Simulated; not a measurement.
**ZrGa3Ag: what a guessed cell relaxes into**

Where does this trial cell of ZrGa3Ag go when cell and atoms are let free?

Program: an electronic-structure code. Level of theory: DFT PBE, scalar-relativistic, plane waves, PAW. These are calculated values, not measurements.

## 1. Starting point

Symmetry: Pm-3m, No. 221, cubic system. Conventional cell: a = 4.464 Å, b = 4.464 Å, c = 4.464 Å, α = 90.00°, β = 90.00°, γ = 90.00°. Zr (site symmetry m-3m) is surrounded by 12 Ga at 3.16 Å. Around Ga (site symmetry 4/mmm) lie 2 Ag at 2.23 Å. Ag (site symmetry m-3m) has 6 Ga at 2.23 Å in its first shell of neighbours.

Structure file:

```
CELL_PARAMETERS angstrom
4.46443 0.00000 0.00000
0.00000 4.46443 0.00000
0.00000 0.00000 4.46443
ATOMIC_POSITIONS crystal
Zr 0.50000 0.50000 0.50000
Ga 0.50000 0.00000 0.00000
Ga 0.00000 0.50000 0.00000
Ga 0.00000 0.00000 0.50000
Ag 0.00000 0.00000 0.00000
```

Recipe of the guess: random cell by space group and Wyckoff sites (Pm-3m, No. 221). Its size is a rough estimate.

## 2. Probe: one point on a coarse mesh

Contents of input.yaml:

```yaml
crystal:
  lattice:
    - [4.46442767, 0.0, 0.0]
    - [0.0, 4.46442767, 0.0]
    - [0.0, 0.0, 4.46442767]
  atoms:
    - { symbol: Zr, position: [0.5, 0.5, 0.5] }
    - { symbol: Ga, position: [0.5, 0.0, 0.0] }
    - { symbol: Ga, position: [0.0, 0.5, 0.0] }
    - { symbol: Ga, position: [0.0, 0.0, 0.5] }
    - { symbol: Ag, position: [0.0, 0.0, 0.0] }
basis:
  ecutwfc: 420
kpoints:
  mp_grid: { grid: [4, 4, 4] }
hamiltonian:
  xc: pbe
scf:
  occupations: { method: gaussian, width: 0.1 }
  lower_state_search: "off"
output:
  forces: true
  stress: true
  eigenvalues: true
```

Run with:

```console
> dft run input.yaml --threads 1 --pin off --max-ram 2560MiB --backend cpu --events-out ev --progress --plain --runs-dir out
```

The program printed, shortened:

```text
[...]
SCF converged after 7 iterations
Free energy (F): -23119.436022 eV
[...]
E sigma→0 (E₀):  -23119.431335 eV
Entropy (-TS):   -0.009373 eV (-1.875 meV/atom)
Fermi energy:    14.289920 eV
[...]
--- Forces (eV/Å), atoms counted from 1 ---
  atom   1  Zr     0.00000000    -0.00000000    -0.00000000
  atom   2  Ga     0.00000000    -0.00000000     0.00000000
  atom   3  Ga     0.00000000    -0.00000000     0.00000000
  atom   4  Ga     0.00000000     0.00000000    -0.00000000
  atom   5  Ag    -0.00000000    -0.00000000    -0.00000000
[...]
--- Stress (GPa, compression-positive) ---
       24.900476       0.000000      -0.000000
        0.000000      24.900476      -0.000000
       -0.000000      -0.000000      24.900476
  P = ⅓ Tr σ = 24.9005 GPa (249.005 kbar)
--- Band table (eV; the first three rows and the last of 10) ---
[...]
```

Run time: 2.6 s. Hardware: 1 thread of Intel Xeon at 2.80GHz (Skylake/Cascade Lake), shared host; peak memory 0.44 GiB.

The probe gives pressure 24.9 GPa, largest force 0.00 eV/Å, gap on this mesh none (metal). A cheap, loose relaxation comes first.

## 3. Rough relaxation on the coarse mesh

input.yaml, as its differences from that of step 2:

```diff
@@ -24 +24,6 @@
   eigenvalues: true
+relax:
+  adjacent_minimum: "off"
+  f_tol: 0.04
+  max_steps: 70
+  cell: { stress_tol: 0.4 }
```

Run with:

```console
> dft run input.yaml --threads 1 --pin off --max-ram 2560MiB --backend cpu --events-out ev --progress --plain --runs-dir out
```

The program printed:

```text
Warning: RAYON_NUM_THREADS=1 ignored (pool sized by the plan → 1); use --threads N
Engine: dft, x86_64-unknown-linux-gnu
Pseudopotentials: kind: paw
Pseudopotential: Zr, paw, valence charge 12, recommended cutoff 420 eV (normal), Zr.paw
Pseudopotential: Ga, paw, valence charge 13, recommended cutoff 420 eV (normal), Ga.paw
Pseudopotential: Ag, paw, valence charge 19, recommended cutoff 420 eV (normal), Ag.paw
Functional definition: PBE
  parameter kappa = 0.804
  parameter beta = 0.06672455060314922
  exchange = pbe_x(kappa = kappa, mu = beta*pi^2/3)
  correlation = pbe_c(beta = beta)
Crystal: 5 atoms, lattice volume = 88.981 Å³
Basis set: ecut = 420 eV, 1743 PW (Γ), exchange–correlation on 60×60×60 points (8 copies of the dense FFT grid, shifted against one another)
Bands: 42, of which v1, the nominal top of the filled ones, is band 35 counted from 1 (34 counted from 0)
Symmetry: 48 space group operations
Space group: Pm-3m (ITA 221), of the structure as read, at distance tolerance 4.5e-5 Å
k-points: 10 of 64
Non-local potential: Zr, projectors of the file, l = 0: 3, l = 1: 2, l = 2: 2, l = 3: 2
Non-local potential: Ga, projectors of the file, l = 0: 2, l = 1: 2, l = 2: 3, l = 3: 1
Non-local potential: Ag, projectors of the file, l = 0: 3, l = 1: 2, l = 2: 2, l = 3: 1
PAW form: soft (Blöchl's): semilocal exchange-correlation on the pseudo side does not see the compensation charge
PAW one-centre angular grid: Zr, 590 points (default); XC on 64 Gauss nodes
PAW one-centre angular grid: Ga, 590 points (default); XC on 64 Gauss nodes
PAW one-centre angular grid: Ag, 590 points (default); XC on 64 Gauss nodes
Initial density: superposition of atomic densities (neutral atoms: chi_scale 0, normalization atom), corrected by the library's trained network
Initial wavefunctions: pseudopotential atomic-orbital guess
Functional: x = pbe(κ = 0.804, μ = 0.2195149727645171), c = pbe(β = 0.06672455060314922)
SCF iter   1: F=—  HF=-23119.438301 eV  |F-HF|=—  |Δ(HF+E_count)|=         —  Δρ=5.65e-3  dr2=2.30e-2  ethr=1.77e-3  ⟨swp⟩=5.3  Hψ=1411  notcnv=0
preconditioner: auto → Resta (q_TF=auto, 2.621 Å⁻¹)  ε∞=5.2  [insulator: Δε(μ)=0.205 eV  Ē_g=14.916 eV  σ=0.100 eV  W_gap=0.79  n_scr=26 (ndim 8)  ℏωp=30.5 eV  f_vac=0.000  D(μ)=1.67/eV (n_scr^D=6)  ε∞_Penn≈5.2]
SCF iter   2: F=—  HF=-23119.436551 eV  |F-HF|=—  |Δ(HF+E_count)|=   1.75e-3  Δρ=3.05e-3  dr2=5.85e-3  ethr=3.29e-5  ⟨swp⟩=1.2  Hψ=537  notcnv=0
SCF iter   3: F=—  HF=-23119.436252 eV  |F-HF|=—  |Δ(HF+E_count)|=   2.99e-4  Δρ=1.27e-3  dr2=1.54e-3  ethr=8.35e-6  ⟨swp⟩=2.8  Hψ=684  notcnv=0
SCF iter   4: F=—  HF=-23119.436022 eV  |F-HF|=—  |Δ(HF+E_count)|=   2.30e-4  Δρ=2.31e-4  dr2=2.11e-5  ethr=2.20e-6  ⟨swp⟩=2.0  Hψ=669  notcnv=0
SCF iter   5: F=—  HF=-23119.436018 eV  |F-HF|=—  |Δ(HF+E_count)|=   4.00e-6  Δρ=1.06e-4  dr2=4.14e-6  ethr=3.02e-8  ⟨swp⟩=2.0  Hψ=677  notcnv=0
SCF iter   6: F=—  HF=-23119.436023 eV  |F-HF|=—  |Δ(HF+E_count)|=   4.11e-6  Δρ=5.49e-5  dr2=2.19e-6  ethr=5.92e-9  ⟨swp⟩=2.0  Hψ=754  notcnv=0
SCF iter   7: F=-23119.436022 eV  HF=-23119.436022 eV  |F-HF|=1.80e-8  |Δ(HF+E_count)|=   4.91e-7  Δρ=1.11e-5  dr2=7.86e-8  ethr=1.43e-10  ⟨swp⟩=6.8  Hψ=2106  notcnv=0
SCF 1 converged in 7 iterations: F = -23119.436022 eV  dr2 = 7.86e-8
relax step   1: F+E_penalty+E_count = -23119.43602205 eV  Δ(F+E_penalty+E_count) = +0.000e0 eV  max|allowed force component| = 2.155e-29 eV/Å  Δτ_max = 0.0000 Å  P = +24.900 GPa  Ω = 88.981 Å³  (7 SCF iters, dr2 threshold 1.00e-7 eV, accepted)
Crystal: 5 atoms, lattice volume = 102.639 Å³
Basis set: ecut = 420 eV, 2007 PW (Γ), exchange–correlation on 60×60×60 points (8 copies of the dense FFT grid, shifted against one another)
Initial density: handed on by an earlier stage of this run
Initial wavefunctions: those handed on with the density
iter 1 solved again at ethr=2.17e-3 eV; its pass at ethr=3.10e-3 eV (dr2=1.52e0 eV) is discarded
SCF iter   1: F=—  HF=-23120.964177 eV  |F-HF|=—  |Δ(HF+E_count)|=         —  Δρ=2.14e-2  dr2=1.52e0  ethr=2.17e-3  ⟨swp⟩=1.0  Hψ=2440  notcnv=0
preconditioner: auto → Kerker (q_TF=auto, 2.560 Å⁻¹)  [metal: Δε(μ)=0.074 eV  Ē_g=14.580 eV  σ=0.100 eV  W_gap=0.39  n_scr=26 (ndim 8)  ℏωp=28.4 eV  f_vac=0.000  D(μ)=3.40/eV (n_scr^D=26)]
SCF iter   2: F=—  HF=-23120.738054 eV  |F-HF|=—  |Δ(HF+E_count)|=   2.26e-1  Δρ=7.54e-3  dr2=1.59e-1  ethr=2.17e-3  ⟨swp⟩=2.0  Hψ=559  notcnv=0
SCF iter   3: F=—  HF=-23120.710983 eV  |F-HF|=—  |Δ(HF+E_count)|=   2.71e-2  Δρ=3.92e-3  dr2=2.72e-2  ethr=2.26e-4  ⟨swp⟩=1.0  Hψ=500  notcnv=0
SCF iter   4: F=—  HF=-23120.705419 eV  |F-HF|=—  |Δ(HF+E_count)|=   5.56e-3  Δρ=1.80e-3  dr2=3.05e-3  ethr=3.88e-5  ⟨swp⟩=2.0  Hψ=709  notcnv=0
SCF iter   5: F=—  HF=-23120.702598 eV  |F-HF|=—  |Δ(HF+E_count)|=   2.82e-3  Δρ=6.29e-4  dr2=6.89e-4  ethr=4.36e-6  ⟨swp⟩=2.1  Hψ=720  notcnv=0
SCF iter   6: F=—  HF=-23120.702506 eV  |F-HF|=—  |Δ(HF+E_count)|=   9.26e-5  Δρ=2.75e-4  dr2=8.71e-5  ethr=9.85e-7  ⟨swp⟩=2.0  Hψ=475  notcnv=0
SCF iter   7: F=—  HF=-23120.702608 eV  |F-HF|=—  |Δ(HF+E_count)|=   1.02e-4  Δρ=6.17e-5  dr2=4.95e-6  ethr=1.24e-7  ⟨swp⟩=2.1  Hψ=658  notcnv=0
SCF iter   8: F=—  HF=-23120.702608 eV  |F-HF|=—  |Δ(HF+E_count)|=   6.53e-7  Δρ=1.86e-5  dr2=8.47e-7  ethr=7.07e-9  ⟨swp⟩=2.0  Hψ=591  notcnv=0
SCF iter   9: F=-23120.702608 eV  HF=-23120.702608 eV  |F-HF|=1.02e-8  |Δ(HF+E_count)|=   3.14e-8  Δρ=5.93e-6  dr2=3.00e-8  ethr=7.14e-10  ⟨swp⟩=8.8  Hψ=1877  notcnv=0
SCF 2 converged in 9 iterations: F = -23120.702608 eV  dr2 = 3.00e-8
relax step   2: F+E_penalty+E_count = -23120.70260844 eV  Δ(F+E_penalty+E_count) = -1.267e0 eV  max|allowed force component| = 5.338e-30 eV/Å  Δτ_max = 0.0000 Å  P = +7.108 GPa  Ω = 102.639 Å³  energy of the carried Pulay correction = -4.805e-3 eV  (9 SCF iters, dr2 threshold 5.00e-7 eV, accepted)
Crystal: 5 atoms, lattice volume = 109.330 Å³
Basis set: ecut = 420 eV, 2103 PW (Γ), exchange–correlation on 60×60×60 points (8 copies of the dense FFT grid, shifted against one another)
iter 1 solved again at ethr=2.73e-4 eV; its pass at ethr=3.10e-3 eV (dr2=1.91e-1 eV) is discarded
SCF iter   1: F=—  HF=-23120.912084 eV  |F-HF|=—  |Δ(HF+E_count)|=         —  Δρ=7.60e-3  dr2=1.94e-1  ethr=2.73e-4  ⟨swp⟩=1.9  Hψ=2144  notcnv=0
preconditioner: auto → Resta (q_TF=auto, 2.533 Å⁻¹)  ε∞=5.5  [insulator: Δε(μ)=0.109 eV  Ē_g=12.317 eV  σ=0.100 eV  W_gap=0.56  n_scr=26 (ndim 8)  ℏωp=26.1 eV  f_vac=0.000  D(μ)=3.65/eV (n_scr^D=26)  ε∞_Penn≈5.5]
SCF iter   2: F=—  HF=-23120.884392 eV  |F-HF|=—  |Δ(HF+E_count)|=   2.77e-2  Δρ=2.98e-3  dr2=3.38e-2  ethr=2.73e-4  ⟨swp⟩=1.9  Hψ=481  notcnv=0
preconditioner: auto → Kerker (q_TF=auto, 2.533 Å⁻¹)  [metal: Δε(μ)=0.067 eV  Ē_g=12.235 eV  σ=0.100 eV  W_gap=0.36  n_scr=26 (ndim 8)  ℏωp=26.1 eV  f_vac=0.000  D(μ)=3.62/eV (n_scr^D=26)]
SCF iter   3: F=—  HF=-23120.880082 eV  |F-HF|=—  |Δ(HF+E_count)|=   4.31e-3  Δρ=1.10e-3  dr2=1.10e-3  ethr=4.83e-5  ⟨swp⟩=2.0  Hψ=604  notcnv=0
SCF iter   4: F=—  HF=-23120.880081 eV  |F-HF|=—  |Δ(HF+E_count)|=   6.46e-7  Δρ=6.64e-4  dr2=3.89e-4  ethr=1.57e-6  ⟨swp⟩=2.0  Hψ=822  notcnv=0
SCF iter   5: F=—  HF=-23120.880032 eV  |F-HF|=—  |Δ(HF+E_count)|=   4.92e-5  Δρ=1.76e-4  dr2=3.88e-5  ethr=5.55e-7  ⟨swp⟩=2.0  Hψ=653  notcnv=0
SCF iter   6: F=—  HF=-23120.880038 eV  |F-HF|=—  |Δ(HF+E_count)|=   5.84e-6  Δρ=2.01e-4  dr2=3.86e-5  ethr=5.54e-8  ⟨swp⟩=2.0  Hψ=753  notcnv=0
SCF iter   7: F=—  HF=-23120.880030 eV  |F-HF|=—  |Δ(HF+E_count)|=   7.85e-6  Δρ=7.32e-5  dr2=5.43e-6  ethr=5.51e-8  ⟨swp⟩=2.0  Hψ=464  notcnv=0
SCF iter   8: F=-23120.880029 eV  HF=-23120.880029 eV  |F-HF|=7.82e-8  |Δ(HF+E_count)|=   1.14e-6  Δρ=8.81e-6  dr2=1.01e-7  ethr=7.14e-10  ⟨swp⟩=8.0  Hψ=2217  notcnv=0
SCF 3 converged in 8 iterations: F = -23120.880029 eV  dr2 = 1.01e-7
relax step   3: F+E_penalty+E_count = -23120.88002851 eV  Δ(F+E_penalty+E_count) = -1.774e-1 eV  max|allowed force component| = 1.850e-29 eV/Å  Δτ_max = 0.0000 Å  P = +1.743 GPa  Ω = 109.330 Å³  energy of the carried Pulay correction = -6.919e-3 eV  (8 SCF iters, dr2 threshold 5.00e-7 eV, accepted)
Crystal: 5 atoms, lattice volume = 112.307 Å³
Basis set: ecut = 420 eV, 2109 PW (Γ), exchange–correlation on 60×60×60 points (8 copies of the dense FFT grid, shifted against one another)
iter 1 solved again at ethr=4.65e-5 eV; its pass at ethr=3.10e-3 eV (dr2=3.26e-2 eV) is discarded
SCF iter   1: F=—  HF=-23120.898624 eV  |F-HF|=—  |Δ(HF+E_count)|=         —  Δρ=3.17e-3  dr2=3.39e-2  ethr=4.65e-5  ⟨swp⟩=1.8  Hψ=1915  notcnv=0
preconditioner: auto → Kerker (q_TF=auto, 2.522 Å⁻¹)  [metal: Δε(μ)=0.091 eV  Ē_g=12.113 eV  σ=0.100 eV  W_gap=0.48  n_scr=26 (ndim 8)  ℏωp=25.7 eV  f_vac=0.000  D(μ)=3.98/eV (n_scr^D=26)]
SCF iter   2: F=—  HF=-23120.894612 eV  |F-HF|=—  |Δ(HF+E_count)|=   4.01e-3  Δρ=1.47e-3  dr2=9.05e-3  ethr=4.65e-5  ⟨swp⟩=1.4  Hψ=425  notcnv=0
SCF iter   3: F=—  HF=-23120.893363 eV  |F-HF|=—  |Δ(HF+E_count)|=   1.25e-3  Δρ=4.58e-4  dr2=3.91e-4  ethr=1.29e-5  ⟨swp⟩=2.1  Hψ=588  notcnv=0
SCF iter   4: F=—  HF=-23120.893491 eV  |F-HF|=—  |Δ(HF+E_count)|=   1.28e-4  Δρ=2.99e-4  dr2=7.28e-5  ethr=5.58e-7  ⟨swp⟩=2.4  Hψ=834  notcnv=0
SCF iter   5: F=—  HF=-23120.893413 eV  |F-HF|=—  |Δ(HF+E_count)|=   7.79e-5  Δρ=8.89e-5  dr2=1.33e-5  ethr=1.04e-7  ⟨swp⟩=2.1  Hψ=708  notcnv=0
SCF iter   6: F=—  HF=-23120.893411 eV  |F-HF|=—  |Δ(HF+E_count)|=   1.84e-6  Δρ=5.69e-5  dr2=3.66e-6  ethr=1.90e-8  ⟨swp⟩=2.0  Hψ=739  notcnv=0
SCF iter   7: F=-23120.893409 eV  HF=-23120.893410 eV  |F-HF|=8.88e-8  |Δ(HF+E_count)|=   1.36e-6  Δρ=1.17e-5  dr2=1.88e-7  ethr=7.14e-10  ⟨swp⟩=4.1  Hψ=2038  notcnv=0
SCF 4 converged in 7 iterations: F = -23120.893409 eV  dr2 = 1.88e-7
relax step   4: F+E_penalty+E_count = -23120.89340943 eV  Δ(F+E_penalty+E_count) = -1.338e-2 eV  max|allowed force component| = 7.363e-30 eV/Å  Δτ_max = 0.0000 Å  P = -0.156 GPa  Ω = 112.307 Å³  energy of the carried Pulay correction = -7.815e-3 eV  (7 SCF iters, dr2 threshold 5.00e-7 eV, accepted)
Basis set: ecut = 420 eV, 2109 PW (Γ), exchange–correlation on 72×72×72 points (8 copies of the dense FFT grid, shifted against one another)
Initial wavefunctions: pseudopotential atomic-orbital guess (no wavefunctions were taken with the density)
iter 1 solved again at ethr=2.89e-7 eV; its pass at ethr=3.10e-3 eV (dr2=2.02e-4 eV) is discarded
SCF iter   1: F=—  HF=-23120.882944 eV  |F-HF|=—  |Δ(HF+E_count)|=         —  Δρ=2.07e-3  dr2=1.26e-4  ethr=2.89e-7  ⟨swp⟩=3.0  Hψ=2372  notcnv=0
preconditioner: auto → Kerker (q_TF=auto, 2.522 Å⁻¹)  [metal: Δε(μ)=0.055 eV  Ē_g=12.058 eV  σ=0.100 eV  W_gap=0.30  n_scr=26 (ndim 8)  ℏωp=25.7 eV  f_vac=0.000  D(μ)=3.92/eV (n_scr^D=26)]
SCF iter   2: F=—  HF=-23120.900163 eV  |F-HF|=—  |Δ(HF+E_count)|=   1.72e-2  Δρ=1.06e-3  dr2=3.70e-5  ethr=1.80e-7  ⟨swp⟩=2.0  Hψ=689  notcnv=0
SCF iter   3: F=—  HF=-23120.905561 eV  |F-HF|=—  |Δ(HF+E_count)|=   5.40e-3  Δρ=2.62e-4  dr2=2.90e-6  ethr=5.28e-8  ⟨swp⟩=2.0  Hψ=685  notcnv=0
SCF iter   4: F=—  HF=-23120.905905 eV  |F-HF|=—  |Δ(HF+E_count)|=   3.44e-4  Δρ=1.37e-5  dr2=2.31e-7  ethr=4.14e-9  ⟨swp⟩=2.0  Hψ=689  notcnv=0
SCF iter   5: F=—  HF=-23120.905905 eV  |F-HF|=—  |Δ(HF+E_count)|=   1.99e-8  Δρ=6.14e-6  dr2=4.69e-8  ethr=3.29e-10  ⟨swp⟩=2.5  Hψ=746  notcnv=0
SCF iter   6: F=—  HF=-23120.905905 eV  |F-HF|=—  |Δ(HF+E_count)|=   3.02e-9  Δρ=2.02e-6  dr2=5.48e-9  ethr=6.70e-11  ⟨swp⟩=2.0  Hψ=689  notcnv=0
SCF iter   7: F=-23120.905905 eV  HF=-23120.905905 eV  |F-HF|=9.82e-10  |Δ(HF+E_count)|=   2.63e-9  Δρ=1.37e-6  dr2=2.07e-9  ethr=4.57e-12  ⟨swp⟩=4.0  Hψ=1487  notcnv=0
SCF 5 converged in 7 iterations: F = -23120.905905 eV  dr2 = 2.07e-9
relax step   5: F+E_penalty+E_count = -23120.90590455 eV  Δ(F+E_penalty+E_count) = -1.250e-2 eV  max|allowed force component| = 6.889e-30 eV/Å  Δτ_max = 0.0000 Å  P = +0.042 GPa  Ω = 112.307 Å³  stress off target by 4.19e-2 GPa  SCF on the basis re-selected at this cell (its energy is not comparable with the rows above)  (7 SCF iters)
basis re-selected at this cell: Δ(F+E_penalty+E_count) = -1.250e-2 eV, ΔP = +0.198 GPa vs the last step (what re-selecting the basis moved, of the pressure what is left beyond the Pulay correction that the steps carried, after the strain that the cell walked since its last selection, with what the two solves' SCF thresholds leave and, on support functions, any second-order correction that the steps lacked; it is no measure of the basis error at this ecutwfc). The dense FFT grid was sized anew with the basis: this SCF ran on 36×36×36 points, the steps before it on 30×30×30, so part of this shift can come from that change (see relax.cell in the input reference). This SCF's stress stands 4.19e-2 GPa from its target on what of the cell is left free (relax.cell.stress_tol is 4.00e-1 GPa) and its largest allowed force component is 6.89e-30 eV/Å (relax.f_tol is 4.00e-2 eV/Å): within both
SCF converged after 7 iterations
Free energy (F): -23120.905905 eV
Harris-Foulkes:  -23120.905905 eV  (|F-HF|=9.82e-10)
Internal energy: -23120.886326 eV  (E = F + TS)
E sigma→0 (E₀):  -23120.896115 eV
Entropy (-TS):   -0.019579 eV (-3.916 meV/atom)
Fermi energy:    10.294633 eV
--- Per-component energies (eV) ---
  E_band       = -640.846259
  E_kinetic    = 1198.221810
  E_local      = -10326.856773  (includes V_loc(G=0)·N_el)
  E_nonlocal   = 1426.696705
  E_hartree    = 4683.555384
  E_xc         = -551.573826
  E_vxc        = -596.394804  (∫ρ·V_xc dr)
  E_paw        = -12813.081357  (= ΣΔE_a)
  E_vpaw       = -1709.627129  (= ΣTr[D̂ρ^β])
  E_aug_tail   = -0.000079  (compensation charges beyond the density's cutoff)
  E_ewald      = -6737.848189
  E_smearing   = -0.019579  (= −TS)
  E_closure    = -0.000000  (closes the sum)
  Σ components = -23120.905905   (vs F -23120.905905, Δ=0.00e0)
--- Forces (eV/Å), atoms counted from 1 ---
  atom   1  Zr    -0.00000000     0.00000000     0.00000000
  atom   2  Ga    -0.00000000    -0.00000000     0.00000000
  atom   3  Ga    -0.00000000    -0.00000000     0.00000000
  atom   4  Ga     0.00000000     0.00000000     0.00000000
  atom   5  Ag     0.00000000    -0.00000000     0.00000000
  max |Σ_I F_I| component: 7.49e-30 eV/Å
--- Stress (GPa, compression-positive) ---
        0.041850       0.000000      -0.000000
        0.000000       0.041850      -0.000000
       -0.000000      -0.000000       0.041850
  P = ⅓ Tr σ = 0.0419 GPa (0.419 kbar)
--- Band table (eV; the first three rows and the last of 10) ---
  k-point 0: bands = ["-83.3809", "-46.8646", "-46.8646", "-46.8646", "-39.9390", "-17.8791", "-17.8791", "-17.8791", "-4.8454", "-4.8092", "-4.8092", "-4.7535", "-4.7535", "-4.7535", "-4.6313", "-4.6313", "-4.6111", "-4.6111", "-4.6111", "-4.5824", "-4.5824", "-4.5824", "-4.5559", "0.8206", "2.8415", "2.8415", "4.3252", "4.3252", "4.3252", "7.9475", "7.9475", "8.0434", "8.0434", "8.0434", "10.8296", "10.8296", "10.8296", "10.9414", "11.6676", "11.6676", "13.1961", "13.1961"]
  k-point 1: bands = ["-83.3809", "-46.8649", "-46.8646", "-46.8646", "-39.9389", "-17.8819", "-17.8789", "-17.8789", "-4.8350", "-4.8087", "-4.7710", "-4.7511", "-4.7263", "-4.7263", "-4.6291", "-4.6209", "-4.6131", "-4.6117", "-4.6117", "-4.6028", "-4.6028", "-4.5824", "-4.5643", "1.1842", "2.8752", "2.9034", "4.2324", "4.2324", "4.3282", "5.4069", "8.1557", "8.1557", "8.1759", "9.5531", "10.3284", "10.8331", "10.8559", "10.8559", "11.4216", "12.8627", "13.1413", "13.1413"]
  k-point 2: bands = ["-83.3809", "-46.8653", "-46.8646", "-46.8646", "-39.9389", "-17.8847", "-17.8788", "-17.8788", "-4.8321", "-4.8082", "-4.7487", "-4.7250", "-4.6738", "-4.6738", "-4.6522", "-4.6522", "-4.6270", "-4.6152", "-4.6086", "-4.6086", "-4.6053", "-4.5824", "-4.5780", "1.7428", "2.9098", "3.2487", "3.6711", "4.1462", "4.1462", "4.3313", "8.2166", "8.2166", "8.8656", "9.0200", "10.3629", "10.8368", "11.4497", "11.6030", "11.6030", "11.6329", "11.8112", "11.8112"]
  k-point 9: bands = ["-83.3810", "-46.8653", "-46.8653", "-46.8653", "-39.9387", "-17.8834", "-17.8834", "-17.8834", "-4.7397", "-4.7397", "-4.7397", "-4.6614", "-4.6614", "-4.6614", "-4.6599", "-4.6599", "-4.6599", "-4.6537", "-4.5979", "-4.5979", "-4.5707", "-4.5707", "-4.5707", "3.5193", "3.5193", "3.8750", "3.8750", "3.8750", "4.2720", "4.2720", "4.2720", "5.0095", "8.8072", "8.8072", "8.8072", "10.7728", "11.3502", "11.3502", "11.7850", "11.7850", "11.7850", "16.5077"]
--- Relaxed structure (4 steps of the walk, 4 accepted, 1 SCFs on fresh bases) ---
  F+E_penalty+E_count = -23120.90590455 eV   max|allowed force component| = 6.889e-30 eV/Å   (the final SCF, on the basis selected at the relaxed cell)
  cell:  # Å, volume = 112.3075 Å³
    - [4.824691449963253, -9.790143883968448e-34, -1.1555579666323415e-33]
    - [-9.790143883968448e-34, 4.824691449963253, 0.0]
    - [-1.4123486258839727e-33, 0.0, 4.824691449963253]
  atoms:
    - { symbol: Zr, position: [0.5, 0.5, 0.5] }
    - { symbol: Ga, position: [0.5, 4.493693645968799e-37, -1.393045030284753e-36] }
    - { symbol: Ga, position: [-3.7747026626781944e-36, 0.5, -4.943063010675942e-37] }
    - { symbol: Ga, position: [-5.572180121099412e-36, 6.29117110450878e-36, 0.5] }
    - { symbol: Ag, position: [-1.7974774583247718e-37, -4.493693645998296e-37, 1.0784864750581298e-36] }
```

Run time: 16 s. Hardware: 1 thread of Intel Xeon at 2.80GHz (Skylake/Cascade Lake), shared host; peak memory 0.48 GiB.

Relaxation path:

```csv
step,energy from step 1 (eV/cell),largest force component (eV/Å),pressure (GPa),volume (Å³)
1,0.0000,0.0000,24.90,88.98
2,-1.2666,0.0000,7.11,102.64
3,-1.4440,0.0000,1.74,109.33
4,-1.4574,0.0000,-0.16,112.31
5,-1.4699,0.0000,0.04,112.31
```

Step 1 is the start. Step 5 repeats the geometry before it on a plane-wave basis chosen anew for that cell, so its energy need not be comparable with the rows above.

|  | before | after | change |
| --- | --- | --- | --- |
| a (Å) | 4.464 | 4.825 | +8.1 % |
| b (Å) | 4.464 | 4.825 | +8.1 % |
| c (Å) | 4.464 | 4.825 | +8.1 % |
| volume (Å³/atom) | 17.80 | 22.46 | +26.2 % |
| shortest distance (Å) | 2.232 | 2.412 | +8.1 % |
| space group (0.01 Å) | Pm-3m | Pm-3m | same |

The run keeps the 48 symmetry operations of the start, so it could not have lowered the symmetry.

(Continued in part 2 of 3.)
